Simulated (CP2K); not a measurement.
# GFN2-xTB run of C3H6BO− (SMILES CC#C[BH2-]O)

Aim: the vertical electron affinity of C3H6BO− at GFN2-xTB, from 2 runs. 

The calculation is run with CP2K 2026.2.

2 further runs of the same task are left out: 1 that didn't finish, 1 set aside as unsound or not needed.

## Step 1: Starting point

The species is C3H6BO− (11 atoms), meant as a singlet with charge -1. As SMILES, `CC#C[BH2-]O`. The shape is that of a GFN2-xTB optimisation. This is one conformer, not always the lowest.

Bond lengths: C1–C2 1.464 Å, C2–C3 1.206 Å, C3–B4 1.591 Å, B4–O5 1.514 Å, C1–H6 1.096 Å, C1–H7 1.096 Å, C1–H8 1.096 Å, B4–H9 1.243 Å, B4–H10 1.218 Å, O5–H11 0.957 Å. Some angles: C1–C2–C3 179.2°, C2–C3–B4 177.7°, C3–B4–O5 110.5°, C2–C1–H6 110.7°, C2–C1–H7 110.9°, C2–C1–H8 110.9°, C3–B4–H9 107.6°, C3–B4–H10 110.1°, O5–B4–H9 110.6°, O5–B4–H10 107.6°.

## Step 2: Energy and forces at GFN2-xTB

calc.inp reads:

```
&GLOBAL
    PROJECT calc
    RUN_TYPE ENERGY_FORCE
    PRINT_LEVEL MEDIUM
&END

&FORCE_EVAL
    METHOD QUICKSTEP
    &DFT
        CHARGE -1
        &QS
            METHOD XTB
            EPS_DEFAULT 1.0E-10
            &XTB
                GFN_TYPE TBLITE
                &TBLITE
                    METHOD GFN2
                &END
                CHECK_ATOMIC_CHARGES F
            &END
        &END
        &POISSON
            PERIODIC NONE
            POISSON_SOLVER ANALYTIC
        &END
        # self-consistent field
        &SCF
            SCF_GUESS ATOMIC
            EPS_SCF 1.0E-07
            MAX_SCF 150
            ADDED_MOS 2
            &DIAGONALIZATION
                ALGORITHM STANDARD
            &END
            &MIXING
                METHOD DIRECT_P_MIXING
                ALPHA 0.4
            &END
            &SMEAR ON
                METHOD FERMI_DIRAC
                ELECTRONIC_TEMPERATURE [K] 300
            &END
        &END
        # extra output
        &PRINT
            &MOMENTS
                PERIODIC F
                REFERENCE COM
                MAX_MOMENT 1
            &END
            &MO ON
                ENERGIES T
                OCCUPATION_NUMBERS T
                NDIGITS 6
                &EACH
                    QS_SCF 0
                &END
                ADD_LAST NUMERIC
            &END
            &HIRSHFELD OFF
            &END
        &END
    &END
    # atoms, cell and kinds
    &SUBSYS
        &CELL
            ABC 19.6 21.2 20.9
            PERIODIC NONE
        &END
        &COORD
            C     -0.779810    -1.770100     1.322230
            C     -0.243950    -0.608430     0.609530
            C      0.198990     0.355900     0.037140
            B      0.751300     1.611690    -0.769390
            O      0.970270     1.252670    -2.223450
            H     -0.810500    -1.582950     2.401340
            H     -0.158370    -2.655480     1.148280
            H     -1.798350    -1.998600     0.988270
            H     -0.087900     2.522780    -0.665420
            H      1.823040     1.965610    -0.311160
            H      0.135280     0.906900    -2.537370
        &END
        &TOPOLOGY
            &CENTER_COORDINATES
            &END
        &END
    &END
    # extra output
    &PRINT
        &FORCES ON
        &END
    &END
&END
```

Started as:

```
$ OMP_NUM_THREADS=1 cp2k.psmp -i calc.inp > calc.out 2>&1
```

What it wrote:

```text
CP2K| version string:                                       CP2K version 2026.2
[...]
 GLOBAL| Method name                                                        CP2K
[...]
 GLOBAL| Run type                                                   ENERGY_FORCE
[...]
                             - Atoms:                                         11
[...]
                             - Spherical basis functions:                     26
[...]
 Number of electrons:                                                         28
[...]
  *** SCF run converged in    15 steps ***
[...]
  Fermi energy:                                                 0.02422225510272
[...]
 TB_DIPOLE| Moment [Debye]         -2.43593539      -4.38698117       1.98713859
 TB_DIPOLE| Derivative [a.u.]       0.00000000       0.00000000       0.00000000
[...]
 ENERGY| Total FORCE_EVAL ( QS ) energy [hartree]            -14.933646173411629
 FORCES| Atomic forces [hartree/bohr]
 FORCES|   Atom     x               y               z               |f|
 FORCES|      1  1.36636403E-04  1.14300452E-04 -7.79449987E-06   1.78311116E-04
 FORCES|      2 -2.88122503E-04  2.00557530E-05 -2.29369116E-04   3.68818386E-04
 FORCES|      3  2.93117813E-04 -1.48368702E-04  3.50462020E-04   4.80369599E-04
 FORCES|      4 -2.54308245E-05  8.03947949E-05  1.60867565E-05   8.58419106E-05
 FORCES|      5  8.71320360E-05 -5.94246679E-05 -1.95999619E-05   1.07272743E-04
 FORCES|      6  1.07148191E-05 -1.16208528E-05 -4.82875956E-05   5.08088916E-05
 FORCES|      7 -1.31539094E-05  4.51748654E-06 -6.16413515E-06   1.52128097E-05
 FORCES|      8  1.91184488E-05  4.81299250E-06 -1.37308230E-05   2.40253092E-05
 FORCES|      9 -2.50579328E-08  9.00161278E-05 -5.07181562E-05   1.03321030E-04
 FORCES|     10 -1.85039405E-04 -9.97240129E-05 -1.05337587E-04   2.35117987E-04
 FORCES|     11 -3.49478194E-05  5.04062898E-06  1.14453099E-04   1.19775916E-04
 FORCES| Sum    -1.89945444E-16 -2.18197381E-16 -6.89146006E-17
 FORCES| Total atomic force                                       2.97386266E-16
[...]
```

Wall time 0.22 s (1 thread of Arm Neoverse V2, shared host).

## Step 3: Doublet [C3H6BO]2− at the same level

run.inp reads:

```
&FORCE_EVAL
   METHOD QS
   &DFT
      CHARGE -2
      MULTIPLICITY 2
      UKS T
      &QS
         METHOD XTB
         EPS_DEFAULT 1.0E-10
         &XTB
            GFN_TYPE TBLITE
            &TBLITE
               METHOD GFN2
            &END TBLITE
            CHECK_ATOMIC_CHARGES F
         &END XTB
      &END QS
      &POISSON
         PERIODIC NONE
         POISSON_SOLVER ANALYTIC
      &END POISSON
      &SCF
         SCF_GUESS ATOMIC
         EPS_SCF 1.0E-07
         MAX_SCF 150
         ADDED_MOS 4
         &DIAGONALIZATION
            ALGORITHM STANDARD
         &END DIAGONALIZATION
         &MIXING
            METHOD DIRECT_P_MIXING
            ALPHA 0.4
         &END MIXING
         &SMEAR ON
            METHOD FERMI_DIRAC
            ELECTRONIC_TEMPERATURE [K] 300
         &END SMEAR
      &END SCF
      &PRINT
         &MOMENTS
            PERIODIC F
            REFERENCE COM
            MAX_MOMENT 1
         &END MOMENTS
         &MO ON
            ENERGIES T
            OCCUPATION_NUMBERS T
            NDIGITS 6
            &EACH
               QS_SCF 0
            &END EACH
            ADD_LAST NUMERIC
         &END MO
         &HIRSHFELD OFF
         &END HIRSHFELD
      &END PRINT
   &END DFT
   &SUBSYS
      &CELL
         ABC 19.6 21.2 20.9
         PERIODIC NONE
      &END CELL
      &COORD
         C     -0.779810    -1.770100     1.322230
         C     -0.243950    -0.608430     0.609530
         C      0.198990     0.355900     0.037140
         B      0.751300     1.611690    -0.769390
         O      0.970270     1.252670    -2.223450
         H     -0.810500    -1.582950     2.401340
         H     -0.158370    -2.655480     1.148280
         H     -1.798350    -1.998600     0.988270
         H     -0.087900     2.522780    -0.665420
         H      1.823040     1.965610    -0.311160
         H      0.135280     0.906900    -2.537370
      &END COORD
      &TOPOLOGY
         &CENTER_COORDINATES
         &END CENTER_COORDINATES
      &END TOPOLOGY
   &END SUBSYS
   &PRINT
      &FORCES ON
      &END FORCES
   &END PRINT
&END FORCE_EVAL

&GLOBAL
   PROJECT run
   RUN_TYPE ENERGY_FORCE
   PRINT_LEVEL MEDIUM
&END GLOBAL
```

Started as:

```
$ OMP_NUM_THREADS=1 cp2k.psmp -i run.inp -o run.out
```

What it wrote:

```text
CP2K| version string:                                       CP2K version 2026.2
[...]
 GLOBAL| Method name                                                        CP2K
[...]
 GLOBAL| Run type                                                   ENERGY_FORCE
[...]
                             - Atoms:                                         11
[...]
                             - Spherical basis functions:                     26
[...]
 Number of electrons:                                                         15
[...]
  *** SCF run converged in    17 steps ***
[...]
  Fermi energy:                                                 0.33448636402169
[...]
 TB_DIPOLE| Moment [Debye]         -1.45044582      -3.33746140      -0.63854437
 TB_DIPOLE| Derivative [a.u.]       0.00000000       0.00000000       0.00000000
[...]
 ENERGY| Total FORCE_EVAL ( QS ) energy [hartree]            -14.737067974404482
 FORCES| Atomic forces [hartree/bohr]
 FORCES|   Atom     x               y               z               |f|
 FORCES|      1  2.18835708E-02  4.63597819E-02 -4.82182459E-02   7.03784007E-02
 FORCES|      2 -7.13334123E-02 -1.54955012E-01  8.38469198E-02   1.90078450E-01
 FORCES|      3  7.21180532E-02  1.61557189E-01 -9.07096299E-02   1.98821467E-01
 FORCES|      4 -2.38074388E-02 -4.88019606E-02  4.79594724E-02   7.24467839E-02
 FORCES|      5  1.51904824E-02  7.28971345E-03 -4.03713418E-02   4.37462675E-02
 FORCES|      6 -7.87490312E-03 -9.85716083E-03  4.38660254E-02   4.56443414E-02
 FORCES|      7  8.54258217E-03 -2.18922218E-02  5.29709332E-03   2.40895057E-02
 FORCES|      8 -1.99215155E-02 -8.73351473E-03  2.03648705E-03   2.18469297E-02
 FORCES|      9 -9.24149852E-03  2.10039978E-02 -5.35231556E-03   2.35631174E-02
 FORCES|     10  1.90773116E-02  1.18269582E-02 -4.37991280E-04   2.24502248E-02
 FORCES|     11 -4.63323187E-03 -3.79777049E-03  2.08352643E-03   6.34278966E-03
 FORCES| Sum     1.10154941E-16  1.31405303E-16 -2.48065457E-16
 FORCES| Total atomic force                                       3.01559174E-16
[...]
```

It took 0.24 s on 1 thread of Arm Neoverse V2, shared host.

## Step 4: Summary of results

At GFN2-xTB:

| quantity | value |
| --- | --- |
| singlet C3H6BO−: total energy | -14.93365 Eh |
| singlet C3H6BO−: HOMO energy | -4.19 eV |
| singlet C3H6BO−: LUMO energy | 1.56 eV |
| singlet C3H6BO−: HOMO–LUMO gap | 5.74 eV |
| singlet C3H6BO−: largest force on an atom | 0.025 eV/Å |
| doublet [C3H6BO]2−: total energy | -14.73707 Eh |
| doublet [C3H6BO]2−: HOMO energy (highest over α and β) | 9.05 eV |
| doublet [C3H6BO]2−: LUMO energy (lowest over α and β) | 9.16 eV |
| doublet [C3H6BO]2−: largest force on an atom | 10.224 eV/Å |
| vertical electron affinity (to the doublet dianion) | -5.349 eV |

**Reading.** The HOMO (doublet [C3H6BO]2−) lies at positive energy, 9.05 eV: the electron is unbound at this level or held by a compact basis; values depend on the basis.
